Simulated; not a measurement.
# BiAs: response to strain

Aim: deform BiAs (z strained by -4 % at fixed volume) and compute stress, forces and field gradients with LAPW, PAW and all-electron datasets made for the crystal.

Computed with an electronic-structure code (DFT PBE, scalar-relativistic, unless a step's input says otherwise).

1 further run of the same task is left out (set aside as unsound or not needed).

### Step 1. Starting point

Symmetry: F-43m, No. 216, cubic system. Conventional cell: a = 6.706 Å, b = 6.706 Å, c = 6.706 Å, α = 90.00°, β = 90.00°, γ = 90.00°. Around As (site symmetry -43m) lie 4 Bi at 2.90 Å. Bi (site symmetry -43m) has 4 As at 2.90 Å as nearest neighbours.

Coordinates:

```cif
data_structure
_symmetry_space_group_name_H-M 'F-43m'
_symmetry_Int_Tables_number 216
_cell_length_a 6.7063
_cell_length_b 6.7063
_cell_length_c 6.7063
_cell_angle_alpha 90.000
_cell_angle_beta 90.000
_cell_angle_gamma 90.000
_cell_volume 301.61
loop_
_atom_site_label
_atom_site_type_symbol
_atom_site_symmetry_multiplicity
_atom_site_Wyckoff_symbol
_atom_site_fract_x
_atom_site_fract_y
_atom_site_fract_z
_atom_site_occupancy
As1 As 4 a 0.00000 0.00000 0.00000 1
Bi1 Bi 4 d 0.25000 0.25000 0.75000 1
```

The file gives the conventional cell by its symmetry; the runs use the cell typed in the input.

Atoms are numbered in the order of the input: As1, Bi2.

### Step 2. After the deformation

Space group F-43m before, I-4m2 after.

### Step 3. All-electron LAPW

The input, input.yaml:

```yaml
crystal:
  lattice:
    - [0.0, 3.4222914479, 3.2190212344]
    - [3.4222914479, 0.0, 3.2190212344]
    - [3.4222914479, 3.4222914479, 0.0]
  atoms:
    - { symbol: As, position: [0.0, 0.0, 0.0] }
    - { symbol: Bi, position: [0.25, 0.25, 0.25] }
kpoints:
  mp_grid: { grid: [10, 10, 10] }
scf:
  occupations: { method: fermi_dirac, width: 0.05 }
hamiltonian:
  xc: pbe
  pseudopotentials: { kind: all_electron, lapw: { basis_error: 0.00025 } }
output:
  forces: true
  stress: true
  eigenvalues: true
```

Launch:

```
> dft run input.yaml --threads 1 --pin off --max-ram 2048MiB --backend cpu --events-out ev --progress --plain --runs-dir out
```

Output, shortened:

```text
LAPW: plane waves up to 8.206 Å⁻¹, error target 2.5e-4 eV per atom; small_component_spin mean_spin; As in spheres of 1.395 Å, 23 of its electrons in bands, Dirac shells []; Bi in spheres of 1.511 Å, 37 of its electrons in bands, Dirac shells []
[...]
Pseudopotentials: kind: all_electron
Pseudopotential: As, LAPW, valence charge 23, Koelling and Harmon's equation, gaussian nucleus
Pseudopotential: Bi, LAPW, valence charge 37, Koelling and Harmon's equation, gaussian nucleus
Functional definition: PBE
[...]
Crystal: 2 atoms, lattice volume = 75.403 Å³
Basis set: ecut = 256.5497578963066 eV, 685 PW (Γ), FFT grids on a1, a2, −a2+a3, exchange–correlation at level 2
Bands: 36, of which v1, the nominal top of the filled ones, is band 30 counted from 1 (29 counted from 0)
Symmetry: 8 space group operations
Space group: I-4m2 (ITA 119), of the structure as read, at distance tolerance 4.2e-5 Å
k-points: 102 of 1000 (time reversal used)
[...]
SCF iter   1: F=—  HF=-647229.707291 eV  |F-HF|=—  |Δ(HF+E_count)|=         —  Δρ=2.22e-2  dr2=9.48e-1  ethr=1.58e-3  ⟨swp⟩=2.0  Hψ=22784  notcnv=0
[...]
the basis was enlarged: its passes take 240.4 KiB over the memory plan, 1 of 1 planned eigensolver slots
[...]
SCF iter   8: F=-647229.490375 eV  HF=-647229.490375 eV  |F-HF|=3.49e-10  |Δ(HF+E_count)|=   6.01e-8  Δρ=1.02e-6  dr2=1.04e-9  ethr=1.14e-9  ⟨swp⟩=2.9  Hψ=11098  notcnv=0
[...]
SCF converged after 8 iterations
Free energy (F): -647229.490375 eV
[...]
E sigma→0 (E₀):  -647229.486131 eV
Entropy (-TS):   -0.008489 eV (-4.245 meV/atom)
Fermi energy:    8.384160 eV
[...]
--- Forces (eV/Å), atoms counted from 1 ---
  atom   1  As     0.00000000     0.00000000     0.00000000
  atom   2  Bi    -0.00000000     0.00000000     0.00000000
[...]
--- Stress (GPa, compression-positive) ---
       -0.085868       0.000000       0.000000
        0.000000      -0.085868       0.000000
        0.000000       0.000000      -0.165790
  P = ⅓ Tr σ = -0.1125 GPa (-1.125 kbar)
--- Band table (eV; the first three rows and the last of 102) ---
[...]
```

It took 98 s on 1 thread of Arm Neoverse V1, shared host; peak memory 0.57 GiB.

Result: pressure -0.11 GPa; no gap.

### Step 4. PAW on the default files

input.yaml: that of step 3 with these lines changed.

```diff
@@ -14,3 +14,3 @@
   xc: pbe
-  pseudopotentials: { kind: all_electron, lapw: { basis_error: 0.00025 } }
+  pseudopotentials: { kind: paw }
 output:
@@ -19 +19,2 @@
   eigenvalues: true
+  efg: { contact_densities: true }
```

Launch:

```
> dft run input.yaml --threads 1 --pin off --max-ram 2048MiB --backend cpu --events-out ev --progress --plain --runs-dir out
```

Output, shortened:

```text
Bi: output.efg is read without spin–orbit coupling, which moves field gradients at and beside such atoms by some per cent and up to a factor of two; PAW files take it under magnetization.noncollinear and magnetization.spin_orbit
[...]
Pseudopotentials: kind: paw
Pseudopotential: As, paw, valence charge 15, recommended cutoff 420 eV (normal)
Pseudopotential: Bi, paw, valence charge 15, recommended cutoff 420 eV (normal)
[... 1 set-up line as earlier in the session ...]
[...]
Crystal: 2 atoms, lattice volume = 75.403 Å³
Basis set: ecut = 420 eV, 1439 PW (Γ), exchange–correlation on 64×64×72 points (8 copies of the dense FFT grid, shifted against one another)
Bands: 19, of which v1, the nominal top of the filled ones, is band 15 counted from 1 (14 counted from 0)
[... 2 set-up lines as earlier in the session ...]
[...]
  atom   1  As    -0.00000000     0.00000000     0.00000000
  atom   2  Bi     0.00000000     0.00000000     0.00000000
[...]
--- Stress (GPa, compression-positive) ---
       -0.096881      -0.000000       0.000000
       -0.000000      -0.096881       0.000000
       -0.000000       0.000000      -0.174944
  P = ⅓ Tr σ = -0.1229 GPa (-1.229 kbar)
--- PAW observables at the nuclei: V_zz in 10²¹ V/m², potentials from the cell's mean, atoms counted from 1 ---
  atom   1  As V_zz =    -2.431110   η = 0.0000   by run symmetry: allowed
            electrostatic potential = -4513.232676 V   contact ρ = 235521.262781 e/Å³
  atom   2  Bi V_zz =    -6.765478   η = 0.0000   by run symmetry: allowed
            electrostatic potential = -17825.557787 V   contact ρ = 17906512.591942 e/Å³
--- Band table (eV; the first three rows and the last of 102) ---
  k-point 0: bands = ["-28.9255", "-28.9222", "-28.9126", "-28.9126", "-28.9052", "-16.4462", "-16.4414", "-16.4414", "-16.4310", "-16.4204", "-6.3121", "-0.4882", "4.8451", "4.8451", "5.1812", "7.2893", "7.5540", "7.5540", "10.4878"]
[...]
```

Wall time 19 s (1 thread of Arm Neoverse V1, shared host); peak memory 0.48 GiB.

In short: pressure -0.12 GPa; no gap; Vzz As1 -2.43 (η = 0.00), Bi2 -6.77 (η = 0.00) (10²¹ V/m²).

### Step 5. All-electron PAW on datasets made for the crystal

input.yaml: that of step 4 with these lines changed.

```diff
@@ -14,3 +14,3 @@
   xc: pbe
-  pseudopotentials: { kind: paw }
+  pseudopotentials: { kind: all_electron, datasets: crystal }
 output:
```

Launch:

```
> dft run input.yaml --threads 1 --pin off --max-ram 2048MiB --backend cpu --events-out ev --progress --plain --runs-dir out
```

Output, shortened:

```text
[...]
Bi: output.efg is read without spin–orbit coupling, which moves field gradients at and beside such atoms by some per cent and up to a factor of two; PAW files take it under magnetization.noncollinear and magnetization.spin_orbit
[...]
[... 1 set-up line as earlier in the session ...]
Pseudopotential: As, paw, valence charge 15, recommended cutoff 240 eV (normal), Koelling and Harmon's equation, gaussian nucleus
Pseudopotential: Bi, paw, valence charge 15, recommended cutoff 240 eV (normal), Koelling and Harmon's equation, gaussian nucleus
[... 1 set-up line as earlier in the session ...]
[...]
Crystal: 2 atoms, lattice volume = 75.403 Å³
Basis set: ecut = 240 eV, 621 PW (Γ), exchange–correlation on 48×48×50 points (8 copies of the dense FFT grid, shifted against one another)
Bands: 14, of which v1, the nominal top of the filled ones, is band 10 counted from 1 (9 counted from 0)
[... 1 set-up line as earlier in the session ...]
[...]
  atom   1  As    -0.00000000    -0.00000000    -0.00000000
  atom   2  Bi     0.00000000     0.00000000     0.00000000
[...]
--- Stress (GPa, compression-positive) ---
       -0.085754       0.000000      -0.000000
        0.000000      -0.085754       0.000000
       -0.000000       0.000000      -0.165829
  P = ⅓ Tr σ = -0.1124 GPa (-1.124 kbar)
  It holds what live shells' own plane waves past their cutoff add
--- PAW observables at the nuclei: V_zz in 10²¹ V/m², potentials from the cell's mean, atoms counted from 1 ---
  atom   1  As V_zz =    -2.429738   η = 0.0000   by run symmetry: allowed
            electrostatic potential = -4513.194638 V   contact ρ = 235592.588310 e/Å³
  atom   2  Bi V_zz =    -6.741983   η = 0.0000   by run symmetry: allowed
            electrostatic potential = -17825.489192 V   contact ρ = 17894014.715920 e/Å³
--- Band table (eV; the first three rows and the last of 102) ---
  k-point 0: bands = ["-14.5618", "-14.5577", "-14.5577", "-14.5464", "-14.5370", "-4.4258", "1.3977", "6.7309", "6.7309", "7.0667", "9.1746", "9.4397"]
[...]
```

Wall time 20 s (1 thread of Arm Neoverse V1, shared host); peak memory 0.69 GiB.

In short: pressure -0.11 GPa; no gap; Vzz As1 -2.43 (η = 0.00), Bi2 -6.74 (η = 0.00) (10²¹ V/m²).

### Step 6. Stress and forces compared

Stress (GPa, compression positive):

| method | xx | yy | zz | yz | xz | xy |
| --- | --- | --- | --- | --- | --- | --- |
| LAPW | -0.09 | -0.09 | -0.17 | 0.00 | 0.00 | 0.00 |
| PAW | -0.10 | -0.10 | -0.17 | 0.00 | 0.00 | 0.00 |
| crystal datasets | -0.09 | -0.09 | -0.17 | 0.00 | 0.00 | 0.00 |

```
          method  pressure (GPa)  Vzz As1 (10²¹ V/m²)  Vzz Bi2 (10²¹ V/m²)  SCF cycles, all passes  time
            LAPW           -0.11                    –                    –                       8  98 s
             PAW           -0.12                -2.43                -6.77                       8  19 s
crystal datasets           -0.11                -2.43                -6.74                      10  20 s
```

### Step 7. Outcome

| quantity | value |
| --- | --- |
| pressure | LAPW -0.11, PAW -0.12, crystal datasets -0.11 GPa |
| largest shear or deviatoric stress (LAPW) | 0.05 GPa |

The largest part of the stress beyond the pressure is 0.05 GPa in size, in the zz component; the atoms are carried along and not relaxed. No run of the undeformed cell stands beside it, so the pressure holds what the given cell had before the change. PAW: stress within 0.01 GPa of LAPW. Crystal datasets: stress within 0.01 GPa of LAPW. Spin-orbit coupling is left out, though the cell holds Bi; in elements this heavy it can shift bands and gaps by tenths of an eV.
